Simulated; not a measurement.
**CdSe (rocksalt type): from bands to localised orbitals**

Aim: build maximally localised Wannier functions for CdSe (rocksalt type) from several sets of trial orbitals, and check spreads and centres, and how well the models interpolate the bands. The runs, in order: PBE, anion s p, 6×6×6; PBE, anion s p, 4×4×4; PBE, anion s p, 8×8×8; PBE, anion p, 6×6×6; PBE, all s p, disentangled, 6×6×6; PBE, metal d and anion p, 6×6×6; PBE, metal d, 6×6×6; r2SCAN, anion s p, 6×6×6; r2SCAN, all s p, disentangled, 6×6×6; r2SCAN, metal d and anion p, 6×6×6; HSE06, anion s p, 6×6×6 (level, trial orbitals, Wannier mesh).

Program: an electronic-structure code. Level of theory: plane waves, PAW. These are calculated values, not measurements.

3 further runs of the same task are left out: 3 that didn't finish. Runs told in other sessions of the task aren't counted.

## 1. The system as given

The structure is cubic, space group Fm-3m (No. 225). Conventional cell: a = 5.686 Å, b = 5.686 Å, c = 5.686 Å, α = 90.00°, β = 90.00°, γ = 90.00°. Around Cd (site symmetry m-3m) lie 6 Se at 2.84 Å. Se (site symmetry m-3m) is surrounded by 6 Cd at 2.84 Å.

Coordinates:

```
Cd Se
1.0
     0.00000    2.84295    2.84295
     2.84295    0.00000    2.84295
     2.84295    2.84295    0.00000
Cd Se
1 1
Direct
  0.00000 0.00000 0.00000
  0.50000 0.50000 0.50000
```

Cell and atoms come from an earlier r2SCAN relaxation.

## 2. PBE, anion s p, 6×6×6

input.yaml

```yaml
crystal:
  lattice:
    - [0.0, 2.8429458735, 2.8429458735]
    - [2.8429458735, 0.0, 2.8429458735]
    - [2.8429458735, 2.8429458735, 0.0]
  atoms:
    - { symbol: Cd, position: [0.0, 0.0, 0.0] }
    - { symbol: Se, position: [0.5, 0.5, 0.5] }
kpoints:
  mp_grid: { grid: [6, 6, 6] }
  band_path:
    path:
      - [[0.0, 0.0, 0.0], [0.5, -5.023413781798e-17, 0.5], [0.625, 0.25, 0.625]]
      - [[0.375, 0.375, 0.75], [0.0, 0.0, 0.0], [0.5, 0.5, 0.5], [0.5, 0.25, 0.75], [0.5, -5.023413781798e-17, 0.5]]
    npoints: 10
hamiltonian:
  xc: pbe
scf:
  occupations: { method: fermi_dirac, width: 0.02 }
  n_extra_bands: 6
output:
  forces: false
  stress: false
  eigenvalues: true
  wannier:
    kmesh: [6, 6, 6]
    projections: [{ species: Se, l: s, shell: 4 }, { species: Se, l: p, shell: 4 }]
    minimise: true
    write_hr: true
    conv_tol: 1.0e-08
    max_iter: 3000
```

Run with:

```bash
$ dft run input.yaml --threads 4 --pin off --max-ram 3686MiB --backend cpu --events-out ev --progress --plain --runs-dir out
```

The program printed, cut to the lines that bear on the results:

```text
Warning: RAYON_NUM_THREADS=4 ignored (pool sized by the plan → 4); use --threads N
scf.n_extra_bands = 6 over 18 filled bands (N_el = 36.0): the run solves 24 bands
[...]
Pseudopotentials: kind: paw
Pseudopotential: Cd, paw, valence charge 20, recommended cutoff 420 eV (normal), Cd.paw
Pseudopotential: Se, paw, valence charge 16, recommended cutoff 420 eV (normal), Se.paw
Functional definition: PBE
[...]
Crystal: 2 atoms, lattice volume = 45.955 Å³
Basis set: ecut = 420 eV, 893 PW (Γ)
Bands: 24, of which v1, the nominal top of the filled ones, is band 18 counted from 1 (17 counted from 0)
Symmetry: 48 space group operations
Space group: Fm-3m (ITA 225), of the structure as read, at distance tolerance 3.6e-5 Å
k-points: 16 of 216
[...]
SCF iter   1: F=—  HF=-13724.490581 eV  |F-HF|=—  |Δ(HF+E_count)|=         —  Δρ=7.62e-4  dr2=1.92e-4  ethr=1.77e-3  ⟨swp⟩=5.2  Hψ=1693  notcnv=0
[...]
WARN: eigensolver did not converge (k=12): 1 band(s) unlocked after 20 sweeps at ethr=1.20e-12 eV (storage-precision floor; scheduled 1.00e-12 eV) (lowest unlocked band 23, counted from 0; max residual 3.53e-5 eV among the unlocked bands, 3.53e-5 eV over every band; other slots of this [...]
WARN: eigensolver did not converge in 2 slots of this pass, the one above among them; of largest residual over every band (k=12): 1 band(s) unlocked (lowest unlocked band 23, counted from 0; max residual 3.53e-5 eV among the unlocked bands, 3.53e-5 eV over every band); of lowest unlocked [...]
the Wannier pass solved 19 of the 216 points of its mesh, and has the states at the others by symmetry: states obtained by the crystal's operations at points that were solved too leave a residual of 5.13e-13 eV (read by the count's bands and the next), within 4.17e-6 eV
SCF converged after 6 iterations
Free energy (F): -13724.491380 eV
[...]
E sigma→0 (E₀):  -13724.490592 eV
Entropy (-TS):   -0.001576 eV (-0.788 meV/atom)
Fermi energy:    10.550374 eV
[...]
--- Band table (eV; the first three rows and the last of 16) ---
[... band rows left out ...]
[...]
Wannier search: line search 1 of at most 3000: gauge-dependent spread (as the search counts it) 2.0119425 Å², largest recent change 1.4e-1 Å² and fall left 4.5e-4 Å² against conv_tol 1.0e-8 Å², 0 stops escaped
```

Wall time 1.6 s (4 threads of Arm Neoverse V1, shared host); peak memory 0.34 GiB.

The eigensolver's warning concerns residuals under 0.0001 eV, too small to move the results.

wannier.win names the bands that the functions span: 10, 16-18 (counted from 1; 18 are filled by count, though the bands overlap).

The head of wannier.spreads.toml:

```toml
omega_i_ang2 = 9.239064700670383
omega_d_ang2 = 0.004253396317330661
omega_od_ang2 = 1.1589811890704491
omega_total_ang2 = 10.402299286058163
least_projectability = 0.7475002545835749
b_vectors_match_mmn = true
n_iter = 33
converged = true
rejected_fitted_steps = 1
```

The functions (centres in Å, on-site energies from the highest level of the last filled band):

| n | x | y | z | spread (Å²) | on-site (eV) | nearest atoms | distance (Å) |
| --- | --- | --- | --- | --- | --- | --- | --- |
| 1 | 2.566 | 3.120 | 3.120 | 2.601 | -4.821 | Se2 | 0.48 |
| 2 | 3.120 | 2.566 | 3.120 | 2.601 | -4.821 | Se2 | 0.48 |
| 3 | 2.566 | 2.566 | 2.566 | 2.601 | -4.821 | Se2 | 0.48 |
| 4 | 3.120 | 3.120 | 2.566 | 2.601 | -4.821 | Se2 | 0.48 |

The largest hoppings ⟨m, 0|H|n, R⟩, one of each Hermitian pair (signs follow the phases of the functions):

```
m  n       R  distance (Å)  t (eV)
1  3   0 0 0          0.78  -2.481
1  2   0 0 0          0.78  -2.481
1  4   0 0 0          0.78  -2.481
2  3   0 0 0          0.78  -2.481
3  4   0 0 0          0.78  -2.481
2  4   0 0 0          0.78  -2.481
1  4  1 0 -1          3.24  -0.454
1  3   1 0 0          3.24  -0.454
```

Interpolated bands at the corners of the path, eV from the highest level of the last filled band:

| point | e1 | e2 | e3 | e4 |
| --- | --- | --- | --- | --- |
| Γ | -13.08 | -0.67 | -0.67 | -0.67 |
| X | -12.25 | -4.26 | -2.16 | -2.16 |
| U | -12.15 | -3.72 | -3.69 | -1.45 |
| K | -12.15 | -3.72 | -3.69 | -1.45 |
| Γ | -13.08 | -0.67 | -0.67 | -0.67 |
| L | -12.10 | -5.07 | -0.03 | -0.03 |
| W | -12.13 | -3.35 | -3.25 | -3.21 |
| X | -12.25 | -4.26 | -2.16 | -2.16 |

Along the path each interpolated band stays within 0.01, 0.21, 0.10, 0.07 eV of the nearest computed level, from the lowest band up.

## 3. PBE, anion s p, 4×4×4

Changes to input.yaml since step 2:

```diff
@@ -25,3 +25,3 @@
   wannier:
-    kmesh: [6, 6, 6]
+    kmesh: [4, 4, 4]
     projections: [{ species: Se, l: s, shell: 4 }, { species: Se, l: p, shell: 4 }]
@@ -31 +31,5 @@
     max_iter: 3000
+  write_density: true
+  write_potential: true
+  elf: true
+  volumetric_format: npy
```

Run with:

```bash
$ dft run input.yaml --threads 4 --pin off --max-ram 3686MiB --backend cpu --events-out ev --progress --plain --runs-dir out
```

The program printed, cut to the lines that bear on the results:

```text
Warning: RAYON_NUM_THREADS=4 ignored (pool sized by the plan → 4); use --threads N
scf.n_extra_bands = 6 over 18 filled bands (N_el = 36.0): the run solves 24 bands
[...]
Pseudopotentials: kind: paw
Pseudopotential: Cd, paw, valence charge 20, recommended cutoff 420 eV (normal), Cd.paw
Pseudopotential: Se, paw, valence charge 16, recommended cutoff 420 eV (normal), Se.paw
Functional definition: PBE
[...]
Crystal: 2 atoms, lattice volume = 45.955 Å³
Basis set: ecut = 420 eV, 893 PW (Γ)
Bands: 24, of which v1, the nominal top of the filled ones, is band 18 counted from 1 (17 counted from 0)
[...]
WARN: eigensolver did not converge in 3 slots of this pass, the one above among them; of largest residual over every band (k=3): 1 band(s) unlocked (lowest unlocked band 23, counted from 0; max residual 3.88e-5 eV among the unlocked bands, 3.88e-5 eV over every band); of lowest unlocked [...]
SCF converged after 6 iterations
Free energy (F): -13724.491380 eV
[...]
E sigma→0 (E₀):  -13724.490592 eV
Entropy (-TS):   -0.001576 eV (-0.788 meV/atom)
Fermi energy:    10.550374 eV
[...]
--- Band table (eV; the first three rows and the last of 16) ---
[... band rows left out ...]
[...]
Wannier search: line search 1 of at most 3000: gauge-dependent spread (as the search counts it) 1.9197498 Å², largest recent change 8.4e-2 Å² and fall left 2.3e-4 Å² against conv_tol 1.0e-8 Å², 0 stops escaped
```

Run time: 1.2 s. Hardware: 4 threads of Arm Neoverse V1, shared host; peak memory 0.31 GiB.

The eigensolver's warning concerns residuals under 0.0001 eV, too small to move the results.

wannier.win names the bands that the functions span: 10, 16-18 (counted from 1; 18 are filled by count, though the bands overlap).

The head of wannier.spreads.toml:

```toml
omega_i_ang2 = 7.95490081923019
omega_d_ang2 = 0.00473010881960168
omega_od_ang2 = 1.0747149231506905
omega_total_ang2 = 9.034345851200483
least_projectability = 0.7347960986721364
b_vectors_match_mmn = true
n_iter = 28
converged = true
rejected_fitted_steps = 1
```

The functions (centres in Å, on-site energies from the highest level of the last filled band):

```csv
n,x,y,z,spread (Å²),on-site (eV),nearest atoms,distance (Å)
1,2.554,3.132,3.132,2.259,-4.809,Se2,0.50
2,3.132,3.132,2.554,2.259,-4.809,Se2,0.50
3,2.554,2.554,2.554,2.259,-4.809,Se2,0.50
4,3.132,2.554,3.132,2.259,-4.809,Se2,0.50
```

Along the path each interpolated band stays within 0.02, 0.43, 0.16, 0.15 eV of the nearest computed level, from the lowest band up.

## 4. PBE, anion s p, 8×8×8

Changes to input.yaml since step 3:

```diff
@@ -25,3 +25,3 @@
   wannier:
-    kmesh: [4, 4, 4]
+    kmesh: [8, 8, 8]
     projections: [{ species: Se, l: s, shell: 4 }, { species: Se, l: p, shell: 4 }]
@@ -31,5 +31 @@
     max_iter: 3000
-  write_density: true
-  write_potential: true
-  elf: true
-  volumetric_format: npy
```

Run with:

```bash
$ dft run input.yaml --threads 4 --pin off --max-ram 3686MiB --backend cpu --events-out ev --progress --plain --runs-dir out
```

The program printed, cut to the lines that bear on the results:

```text
Warning: RAYON_NUM_THREADS=4 ignored (pool sized by the plan → 4); use --threads N
scf.n_extra_bands = 6 over 18 filled bands (N_el = 36.0): the run solves 24 bands
[...]
Pseudopotentials: kind: paw
Pseudopotential: Cd, paw, valence charge 20, recommended cutoff 420 eV (normal), Cd.paw
Pseudopotential: Se, paw, valence charge 16, recommended cutoff 420 eV (normal), Se.paw
Functional definition: PBE
[...]
Crystal: 2 atoms, lattice volume = 45.955 Å³
Basis set: ecut = 420 eV, 893 PW (Γ)
Bands: 24, of which v1, the nominal top of the filled ones, is band 18 counted from 1 (17 counted from 0)
[...]
WARN: eigensolver did not converge (k=20): 1 band(s) unlocked after 20 sweeps at ethr=1.20e-12 eV (storage-precision floor; scheduled 1.00e-12 eV) (lowest unlocked band 23, counted from 0; max residual 1.36e-5 eV among the unlocked bands, 1.36e-5 eV over every band; other slots of this [...]
SCF converged after 6 iterations
Free energy (F): -13724.491380 eV
[...]
E sigma→0 (E₀):  -13724.490592 eV
Entropy (-TS):   -0.001576 eV (-0.788 meV/atom)
Fermi energy:    10.550374 eV
[...]
--- Band table (eV; the first three rows and the last of 16) ---
[... band rows left out ...]
[...]
Wannier search: line search 1 of at most 3000: gauge-dependent spread (as the search counts it) 2.0278099 Å², largest recent change 1.7e-1 Å² and fall left 3.8e-4 Å² against conv_tol 1.0e-8 Å², 0 stops escaped
```

Run time: 2.3 s. Hardware: 4 threads of Arm Neoverse V1, shared host; peak memory 0.45 GiB.

The eigensolver's warning concerns residuals under 0.0001 eV, too small to move the results.

wannier.win names the bands that the functions span: 10, 16-18 (counted from 1; 18 are filled by count, though the bands overlap).

The head of wannier.spreads.toml:

```toml
omega_i_ang2 = 9.840007989644704
omega_d_ang2 = 0.004126804811254651
omega_od_ang2 = 1.1740477527395077
omega_total_ang2 = 11.018182547195465
least_projectability = 0.7347960983477755
b_vectors_match_mmn = true
n_iter = 40
converged = true
rejected_fitted_steps = 1
```

The functions (centres in Å, on-site energies from the highest level of the last filled band):

```
n      x      y      z  spread (Å²)  on-site (eV)  nearest atoms  distance (Å)
1  3.115  2.571  3.115        2.755        -4.823            Se2          0.47
2  3.115  3.115  2.571        2.755        -4.823            Se2          0.47
3  2.571  2.571  2.571        2.755        -4.823            Se2          0.47
4  2.571  3.115  3.115        2.755        -4.823            Se2          0.47
```

Along the path each interpolated band stays within 0.00, 0.13, 0.03, 0.01 eV of the nearest computed level, from the lowest band up.

## 5. PBE, anion p, 6×6×6

Changes to input.yaml since step 4:

```diff
@@ -25,4 +25,4 @@
   wannier:
-    kmesh: [8, 8, 8]
-    projections: [{ species: Se, l: s, shell: 4 }, { species: Se, l: p, shell: 4 }]
+    kmesh: [6, 6, 6]
+    projections: [{ species: Se, l: p, shell: 4 }]
     minimise: true
```

Run with:

```bash
$ dft run input.yaml --threads 4 --pin off --max-ram 3686MiB --backend cpu --events-out ev --progress --plain --runs-dir out
```

The program printed:

```text
Warning: RAYON_NUM_THREADS=4 ignored (pool sized by the plan → 4); use --threads N
scf.n_extra_bands = 6 over 18 filled bands (N_el = 36.0): the run solves 24 bands
Engine: dft, aarch64-unknown-linux-gnu
Pseudopotentials: kind: paw
Pseudopotential: Cd, paw, valence charge 20, recommended cutoff 420 eV (normal), Cd.paw
Pseudopotential: Se, paw, valence charge 16, recommended cutoff 420 eV (normal), Se.paw
Functional definition: PBE
  parameter kappa = 0.804
  parameter beta = 0.06672455060314922
  exchange = pbe_x(kappa = kappa, mu = beta*pi^2/3)
  correlation = pbe_c(beta = beta)
Crystal: 2 atoms, lattice volume = 45.955 Å³
Basis set: ecut = 420 eV, 893 PW (Γ)
Bands: 24, of which v1, the nominal top of the filled ones, is band 18 counted from 1 (17 counted from 0)
Symmetry: 48 space group operations
Space group: Fm-3m (ITA 225), of the structure as read, at distance tolerance 3.6e-5 Å
k-points: 16 of 216
Non-local potential: Cd, projectors of the file, l = 0: 3, l = 1: 2, l = 2: 2, l = 3: 1
Non-local potential: Se, projectors of the file, l = 0: 2, l = 1: 2, l = 2: 3, l = 3: 1
PAW form: soft (Blöchl's): semilocal exchange-correlation on the pseudo side does not see the compensation charge
PAW one-centre angular grid: Cd, 590 points (default); XC on 64 Gauss nodes
PAW one-centre angular grid: Se, 590 points (default); XC on 64 Gauss nodes
Initial density: superposition of atomic densities (neutral atoms: chi_scale 0, normalization atom), corrected by the library's trained network
Initial wavefunctions: pseudopotential atomic-orbital guess
Functional: x = pbe(κ = 0.804, μ = 0.2195149727645171), c = pbe(β = 0.06672455060314922)
SCF iter   1: F=—  HF=-13724.490581 eV  |F-HF|=—  |Δ(HF+E_count)|=         —  Δρ=7.62e-4  dr2=1.92e-4  ethr=1.77e-3  ⟨swp⟩=5.2  Hψ=1693  notcnv=0
preconditioner: auto → LDOS  [insulator: Δε(μ)=0.256 eV  Ē_g=14.154 eV  σ=0.020 eV  W_gap=0.82  n_scr=14 (ndim 8)  ℏωp=23.2 eV  f_vac=0.033  D(μ)=1.18/eV (n_scr^D=8)  ε∞_Penn≈3.7  β→1.0]
SCF iter   2: F=—  HF=-13724.491377 eV  |F-HF|=—  |Δ(HF+E_count)|=   7.95e-4  Δρ=3.30e-4  dr2=3.31e-5  ethr=5.33e-7  ⟨swp⟩=2.1  Hψ=860  notcnv=0  defer=17
SCF iter   3: F=—  HF=-13724.491381 eV  |F-HF|=—  |Δ(HF+E_count)|=   4.09e-6  Δρ=1.28e-4  dr2=4.66e-6  ethr=9.21e-8  ⟨swp⟩=2.0  Hψ=649  notcnv=0  defer=17
SCF iter   4: F=—  HF=-13724.491380 eV  |F-HF|=—  |Δ(HF+E_count)|=   8.62e-7  Δρ=3.65e-5  dr2=3.94e-7  ethr=1.30e-8  ⟨swp⟩=2.4  Hψ=671  notcnv=0  defer=17
iter 5 did not close the SCF: its close was put off for the readings that it lacked (scf_convergence_deferred on its scf_iter line)
SCF iter   5: F=-13724.491380 eV  HF=-13724.491380 eV  |F-HF|=1.99e-8  |Δ(HF+E_count)|=   4.84e-8  Δρ=5.69e-6  dr2=1.08e-8  ethr=1.10e-9  ⟨swp⟩=2.0  Hψ=626  notcnv=0  defer=17
SCF iter   6: F=-13724.491380 eV  HF=-13724.491380 eV  |F-HF|=4.24e-10  |Δ(HF+E_count)|=   7.53e-9  Δρ=1.29e-6  dr2=3.44e-10  ethr=2.99e-11  ⟨swp⟩=3.9  Hψ=1304  notcnv=0
SCF 1 converged in 6 iterations: F = -13724.491380 eV  dr2 = 3.44e-10
NSCF: frozen V_eff on 62 k-points
NSCF: frozen V_eff on 19 k-points
WARN: eigensolver did not converge (k=12): 1 band(s) unlocked after 20 sweeps at ethr=1.20e-12 eV (storage-precision floor; scheduled 1.00e-12 eV) (lowest unlocked band 23, counted from 0; max residual 3.53e-5 eV among the unlocked bands, 3.53e-5 eV over every band; other slots of this pass that fall short are told together in one closing line; warning suppressed until the next SCF loop or pass starts)
WARN: eigensolver did not converge in 2 slots of this pass, the one above among them; of largest residual over every band (k=12): 1 band(s) unlocked (lowest unlocked band 23, counted from 0; max residual 3.53e-5 eV among the unlocked bands, 3.53e-5 eV over every band); of lowest unlocked band (k=12): band 23
the Wannier pass solved 19 of the 216 points of its mesh, and has the states at the others by symmetry: states obtained by the crystal's operations at points that were solved too leave a residual of 5.13e-13 eV (read by the count's bands and the next), within 4.17e-6 eV
SCF converged after 6 iterations
Free energy (F): -13724.491380 eV
Harris-Foulkes:  -13724.491380 eV  (|F-HF|=4.24e-10)
Internal energy: -13724.489804 eV  (E = F + TS)
E sigma→0 (E₀):  -13724.490592 eV
Entropy (-TS):   -0.001576 eV (-0.788 meV/atom)
Fermi energy:    10.550374 eV
--- Per-component energies (eV) ---
  E_band       = -787.743070
  E_kinetic    = 623.773882
  E_local      = -5429.744147  (includes V_loc(G=0)·N_el)
  E_nonlocal   = -561.711894
  E_hartree    = 2611.086610
  E_xc         = -281.005946
  E_vxc        = -319.923407  (∫ρ·V_xc dr)
  E_paw        = -5995.266155  (= ΣΔE_a)
  E_vpaw       = -322.309391  (= ΣTr[D̂ρ^β])
  E_aug_tail   = -0.000487  (compensation charges beyond the density's cutoff)
  E_ewald      = -4691.621666
  E_smearing   = -0.001576  (= −TS)
  E_closure    = -0.000000  (closes the sum)
  Σ components = -13724.491380   (vs F -13724.491380, Δ=0.00e0)
--- Band table (eV; the first three rows and the last of 16) ---
  k-point 0: bands = ["-91.4033", "-52.4740", "-52.4740", "-52.4740", "-36.2333", "-36.2333", "-36.2300", "-36.2300", "-36.2300", "-2.5236", "2.5878", "2.5878", "2.6049", "2.6049", "2.6049", "9.8896", "9.8896", "9.8896", "10.7763", "19.2536", "19.2536", "19.2536", "20.4874", "20.4874"]
  k-point 1: bands = ["-91.4033", "-52.4742", "-52.4741", "-52.4741", "-36.2332", "-36.2332", "-36.2300", "-36.2300", "-36.2300", "-2.3182", "2.5266", "2.5266", "2.5853", "2.6402", "2.6402", "7.9475", "10.0276", "10.0276", "12.6491", "17.4916", "18.2635", "18.2635", "20.1244", "20.2040"]
  k-point 2: bands = ["-91.4033", "-52.4746", "-52.4741", "-52.4741", "-36.2332", "-36.2332", "-36.2299", "-36.2299", "-36.2299", "-1.8379", "2.4052", "2.4052", "2.5088", "2.7162", "2.7162", "6.1674", "10.3383", "10.3383", "13.6562", "16.5181", "16.5181", "16.6799", "20.4977", "21.7273"]
  k-point 15: bands = ["-91.4033", "-52.4747", "-52.4745", "-52.4744", "-36.2333", "-36.2331", "-36.2300", "-36.2298", "-36.2296", "-1.6062", "2.5332", "2.5436", "2.6986", "2.8097", "3.2169", "6.7770", "7.5818", "7.8069", "12.4704", "16.9812", "17.7748", "19.1368", "21.8556", "23.6702"]
Wannier search: line search 1 of at most 3000: gauge-dependent spread (as the search counts it) 0.3499172 Å², largest recent change 7.0e-3 Å² and fall left 2.3e-6 Å² against conv_tol 1.0e-8 Å², 0 stops escaped
```

It took 1.5 s on 4 threads of Arm Neoverse V1, shared host; peak memory 0.34 GiB.

The eigensolver's warning concerns residuals under 0.0001 eV, too small to move the results.

wannier.win, as written (k points left out):

```
! dft wannier90 interface
! projections by site (counted from 0) and shell: 1 4P
! states of the run's bands (counted from 1): 16-18
! their least projectability: 0.7040
num_bands = 3
num_wann  = 3
num_iter  = 2000
conv_tol = 1e-8
conv_window = 5
guiding_centres = true
write_hr = true

begin unit_cell_cart
Ang
  0.0  2.8429458735  2.8429458735
  2.8429458735  0.0  2.8429458735
  2.8429458735  2.8429458735  0.0
end unit_cell_cart

begin atoms_frac
Cd  0.0  0.0  0.0
Se  0.5  0.5  0.5
end atoms_frac

mp_grid = 6 6 6
```

wannier.win names the bands that the functions span: 16-18 (counted from 1; 18 are filled by count, though the bands overlap).

The head of wannier.spreads.toml:

```toml
omega_i_ang2 = 9.565971571552616
omega_d_ang2 = 0.00000000000000000000000006409821926657745
omega_od_ang2 = 0.2623555743471509
omega_total_ang2 = 9.828327145899767
least_projectability = 0.7039623691936111
b_vectors_match_mmn = true
n_iter = 29
converged = true
rejected_fitted_steps = 0
```

The functions (centres in Å, on-site energies from the highest level of the last filled band):

```
n      x      y      z  spread (Å²)  on-site (eV)  nearest atoms  distance (Å)
1  2.843  2.843  2.843        3.276        -2.330            Se2          0.00
2  2.843  2.843  2.843        3.276        -2.330            Se2          0.00
3  2.843  2.843  2.843        3.276        -2.330            Se2          0.00
```

The largest hoppings ⟨m, 0|H|n, R⟩, one of each Hermitian pair (signs follow the phases of the functions):

| m | n | R | distance (Å) | t (eV) |
| --- | --- | --- | --- | --- |
| 2 | 2 | 1 0 -1 | 4.02 | 0.595 |
| 1 | 1 | 1 0 0 | 4.02 | 0.595 |
| 3 | 3 | 1 -1 0 | 4.02 | 0.595 |
| 1 | 2 | 0 0 1 | 4.02 | 0.350 |
| 2 | 1 | 0 0 1 | 4.02 | 0.350 |
| 2 | 3 | 0 1 -1 | 4.02 | 0.350 |
| 3 | 2 | 0 1 -1 | 4.02 | 0.350 |
| 3 | 1 | 0 1 0 | 4.02 | -0.350 |

Interpolated bands at the corners of the path, eV from the highest level of the last filled band:

```
point     e1     e2     e3
    Γ  -0.67  -0.67  -0.67
    X  -4.26  -2.16  -2.16
    U  -3.72  -3.69  -1.45
    K  -3.72  -3.69  -1.45
    Γ  -0.67  -0.67  -0.67
    L  -5.07  -0.03  -0.03
    W  -3.29  -3.29  -3.22
    X  -4.26  -2.16  -2.16
```

Along the path each interpolated band stays within 0.21, 0.11, 0.06 eV of the nearest computed level, from the lowest band up.

(Part 1 of 4 ends here.)
